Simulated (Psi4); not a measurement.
**U-r2SCAN/def2-TZVP (core potential) run of SnH3 (SMILES [SnH3])**

What is the vertical doublet–quartet gap of SnH3 at U-r2SCAN/def2-TZVP (core potential)? 

Program for the calculation: Psi4 1.11.

1 further run of the same task is left out (set aside as unsound or not needed).

## (1) Starting point

The species is SnH3 (4 atoms), meant as a doublet with charge 0. As SMILES, `[SnH3]`. The shape is that of a PBE0-D4/def2-TZVP optimisation.

Bond lengths: Sn1–H2 1.715 Å, Sn1–H3 1.715 Å, Sn1–H4 1.715 Å. Angles: H2–Sn1–H3 109.6°, H2–Sn1–H4 109.6°, H3–Sn1–H4 109.6°.

## (2) Energy and gradient at U-r2SCAN/def2-TZVP (core potential)

The input, calc.in:

```
memory 1600 MB

molecule {
  0 2
  Sn     0.280200    -0.211600    -0.271700
  H      1.055200     0.011000     1.241700
  H     -1.125000    -1.172200    -0.064000
  H     -0.154900     1.312500    -0.926300
  units angstrom
  symmetry c1
}

set reference uks
set puream true
set e_convergence 1e-09
set d_convergence 1e-08
set scf_type pk
set dft_radial_points 99
set dft_spherical_points 590
set maxiter 200

energy_value, wavefunction = gradient('r2scan/def2-TZVP', return_wfn=True)
oeprop(wavefunction, 'LOWDIN_CHARGES', 'DIPOLE', 'MAYER_INDICES')
print_variables()
```

Command:

```
psi4 -i calc.in -o calc.out -n 1
```

calc.out:

```text
[...]
    !!!  WARNING: ECP capability is in beta. Please check occupations closely.  !!!
[...]
  Running in c1 symmetry.
[...]
  Nuclear repulsion =   20.933398960836097
[...]
  Multiplicity = 2
[...]
  Nalpha       = 13
  Nbeta        = 12
[...]
    Number of basis functions: 68
[...]
 WARNING: Atomic UHF is not converging! Try casting from a smaller basis or call Rob at CCMST.
   -------------------------
[...]
   @UKS iter   1:  -215.93082110464130   -1.03317e+00   9.49616e-03 DIIS/ADIIS
[...]
   @UKS iter  11:  -216.11877545695506   -3.90799e-11   5.50395e-09 DIIS
[...]
   @S^2 Observed:                7.527527565E-01
[...]
    Orbital Energies [Eh]
    ---------------------
    Alpha Occupied:
       1A     -5.037601     2A     -3.379362     3A     -3.374406
       4A     -3.374406     5A     -0.966630     6A     -0.966629
       7A     -0.966038     8A     -0.961194     9A     -0.961194
      10A     -0.487220    11A     -0.308306    12A     -0.308304
      13A     -0.201631
    Alpha Virtual:
      14A     -0.001662    15A      0.009541    16A      0.009543
      17A      0.109668    18A      0.109673    19A      0.118644
      20A      0.135282    21A      0.145810    22A      0.145812
      23A      0.263510    24A      0.311081    25A      0.311085
[...]
  @UKS Final Energy:  -216.11877545695506
   => Energetics <=
    Nuclear Repulsion Energy =             20.9333989608360973
    One-Electron Energy =                -419.7070356900657657
    Two-Electron Energy =                 201.8475768545890503
    DFT Exchange-Correlation Energy =     -19.1927155823144382
    Empirical Dispersion Energy =           0.0000000000000000
    VV10 Nonlocal Energy =                  0.0000000000000000
    Total Energy =                       -216.1187754569550634
[...]
  -Total Gradient:
     Atom            X                  Y                   Z
    ------   -----------------  -----------------  -----------------
       1       -0.000180189254     0.000118192704     0.000179755806
       2        0.000222927960    -0.000059235308     0.000078937970
       3       -0.000057818780    -0.000215431087    -0.000095303273
       4        0.000061356347     0.000120581958    -0.000213471612
[...]
 Multipole Moments:
 ------------------------------------------------------------------------------------
     Multipole            Electronic (a.u.)      Nuclear  (a.u.)        Total (a.u.)
 ------------------------------------------------------------------------------------
 L = 1.  Multiply by 2.5417464519 to convert [e a0] to [Debye]
 Dipole X            :          1.6764111           -1.6005023            0.0759087
 Dipole Y            :         -1.2370874            1.1810334           -0.0560539
 Dipole Z            :         -1.6783166            1.6023052           -0.0760114
 Magnitude           :                                                    0.1211690
[...]
```

Wall time 18 s (1 thread of Intel Xeon 6975P-C (Granite Rapids), shared host); peak memory 0.76 GiB.

## (3) The quartet: a single-point energy at U-r2SCAN/def2-TZVP (core potential)

The input, h3sn.xyz:

```xyz
4
H3Sn
Sn     0.280200    -0.211600    -0.271700
H      1.055200     0.011000     1.241700
H     -1.125000    -1.172200    -0.064000
H     -0.154900     1.312500    -0.926300
```

The input, job.py:

```python
import psi4

psi4.set_memory('1600 MB')
psi4.set_num_threads(1)
psi4.core.set_output_file('h3sn.out', False)

with open('h3sn.xyz') as f:
    atoms = ''.join(f.readlines()[2:])
mol = psi4.geometry('0 4\n' + atoms + 'symmetry c1\nno_reorient\nno_com')

psi4.set_options({
    'basis': 'def2-TZVP',
    'reference': 'uks',
    'puream': True,
    'e_convergence': 1e-09,
    'd_convergence': 1e-08,
    'scf_type': 'pk',
    'dft_radial_points': 99,
    'dft_spherical_points': 590,
    'maxiter': 200,
})

e = psi4.energy("r2scan")
print('E =', round(e, 9))
for k, v in sorted(psi4.core.scalar_variables().items()):
    print(f'{k:45s} {v:18.10f}')
```

Command:

```
python job.py
```

h3sn.out:

```text
[...]
    !!!  WARNING: ECP capability is in beta. Please check occupations closely.  !!!
[...]
  Running in c1 symmetry.
[...]
  Nuclear repulsion =   20.933398960836097
[...]
  Multiplicity = 4
[...]
  Nalpha       = 14
  Nbeta        = 11
[...]
    Number of basis functions: 68
[...]
 WARNING: Atomic UHF is not converging! Try casting from a smaller basis or call Rob at CCMST.
   -------------------------
[...]
   @UKS iter   1:  -215.65998518047570   -7.90376e-01   9.74822e-03 DIIS/ADIIS
[...]
   @UKS iter  21:  -215.86521625852612   -3.83693e-12   4.82855e-09 DIIS
[...]
   @S^2 Observed:                3.756392403E+00
[...]
    Orbital Energies [Eh]
    ---------------------
    Alpha Occupied:
       1A     -5.056627     2A     -3.401403     3A     -3.392805
       4A     -3.391123     5A     -0.994282     6A     -0.988710
       7A     -0.986959     8A     -0.978770     9A     -0.978725
      10A     -0.535955    11A     -0.387492    12A     -0.338137
      13A     -0.226840    14A     -0.062711
    Alpha Virtual:
      15A     -0.021740    16A     -0.016344    17A      0.072841
      18A      0.086211    19A      0.094968    20A      0.112629
      21A      0.122733    22A      0.123753    23A      0.223156
      24A      0.269084    25A      0.283962    26A      0.346426
[...]
  @UKS Final Energy:  -215.86521625852612
   => Energetics <=
    Nuclear Repulsion Energy =             20.9333989608360973
    One-Electron Energy =                -418.9497748555352246
    Two-Electron Energy =                 201.3306020525101303
    DFT Exchange-Correlation Energy =     -19.1794424163371140
    Empirical Dispersion Energy =           0.0000000000000000
    VV10 Nonlocal Energy =                  0.0000000000000000
    Total Energy =                       -215.8652162585261181
[...]
 Multipole Moments:
 ------------------------------------------------------------------------------------
     Multipole            Electronic (a.u.)      Nuclear  (a.u.)        Total (a.u.)
 ------------------------------------------------------------------------------------
 L = 1.  Multiply by 2.5417464519 to convert [e a0] to [Debye]
 Dipole X            :        -11.1837614           11.2244063            0.0406449
 Dipole Y            :          8.8548365           -8.5111375            0.3436990
 Dipole Z            :         10.4413268          -10.8205718           -0.3792450
 Magnitude           :                                                    0.5134275
[...]
```

On the terminal:

```text
E = -215.865216259
CURRENT ENERGY                                   -215.8652162585
CURRENT REFERENCE ENERGY                         -215.8652162585
DD SOLVATION ENERGY                                 0.0000000000
DFT FUNCTIONAL TOTAL ENERGY                      -215.8652162585
DFT TOTAL ENERGY                                 -215.8652162585
DFT VV10 ENERGY                                     0.0000000000
DFT XC ENERGY                                     -19.1794424163
GRID ELECTRONS ALPHA                               13.9999999897
GRID ELECTRONS BETA                                11.0000000220
GRID ELECTRONS TOTAL                               25.0000000117
NUCLEAR REPULSION ENERGY                           20.9333989608
ONE-ELECTRON ENERGY                              -418.9497748555
PCM POLARIZATION ENERGY                             0.0000000000
PE ENERGY                                           0.0000000000
SCF ITERATION ENERGY                             -215.8652162585
SCF ITERATIONS                                     21.0000000000
SCF TOTAL ENERGY                                 -215.8652162585
TWO-ELECTRON ENERGY                               201.3306020525
XC GRID RADIAL POINTS                              99.0000000000
XC GRID SPHERICAL POINTS                          590.0000000000
XC GRID TOTAL POINTS                           224155.0000000000
```

Wall time 26 s (1 thread of Intel Xeon 6975P-C (Granite Rapids), shared host); peak memory 0.77 GiB.

## (4) What came out

Level: U-r2SCAN/def2-TZVP (core potential).

| quantity | value |
| --- | --- |
| doublet: total energy | -216.11878 Eh |
| doublet: dipole moment | 0.31 D |
| doublet: HOMO energy (highest over α and β) | -5.49 eV |
| doublet: LUMO energy (lowest over α and β) | -3.54 eV |
| doublet: ⟨S²⟩ | 0.753 |
| doublet: largest force on an atom | 0.014 eV/Å |
| quartet: total energy | -215.86522 Eh |
| quartet: dipole moment | 1.31 D |
| quartet: HOMO energy (highest over α and β) | -1.71 eV |
| quartet: ⟨S²⟩ | 3.756 |
| vertical energy of the quartet above the doublet | 6.900 eV |

At this shape the quartet lies 6.90 eV (159 kcal/mol) above the doublet.
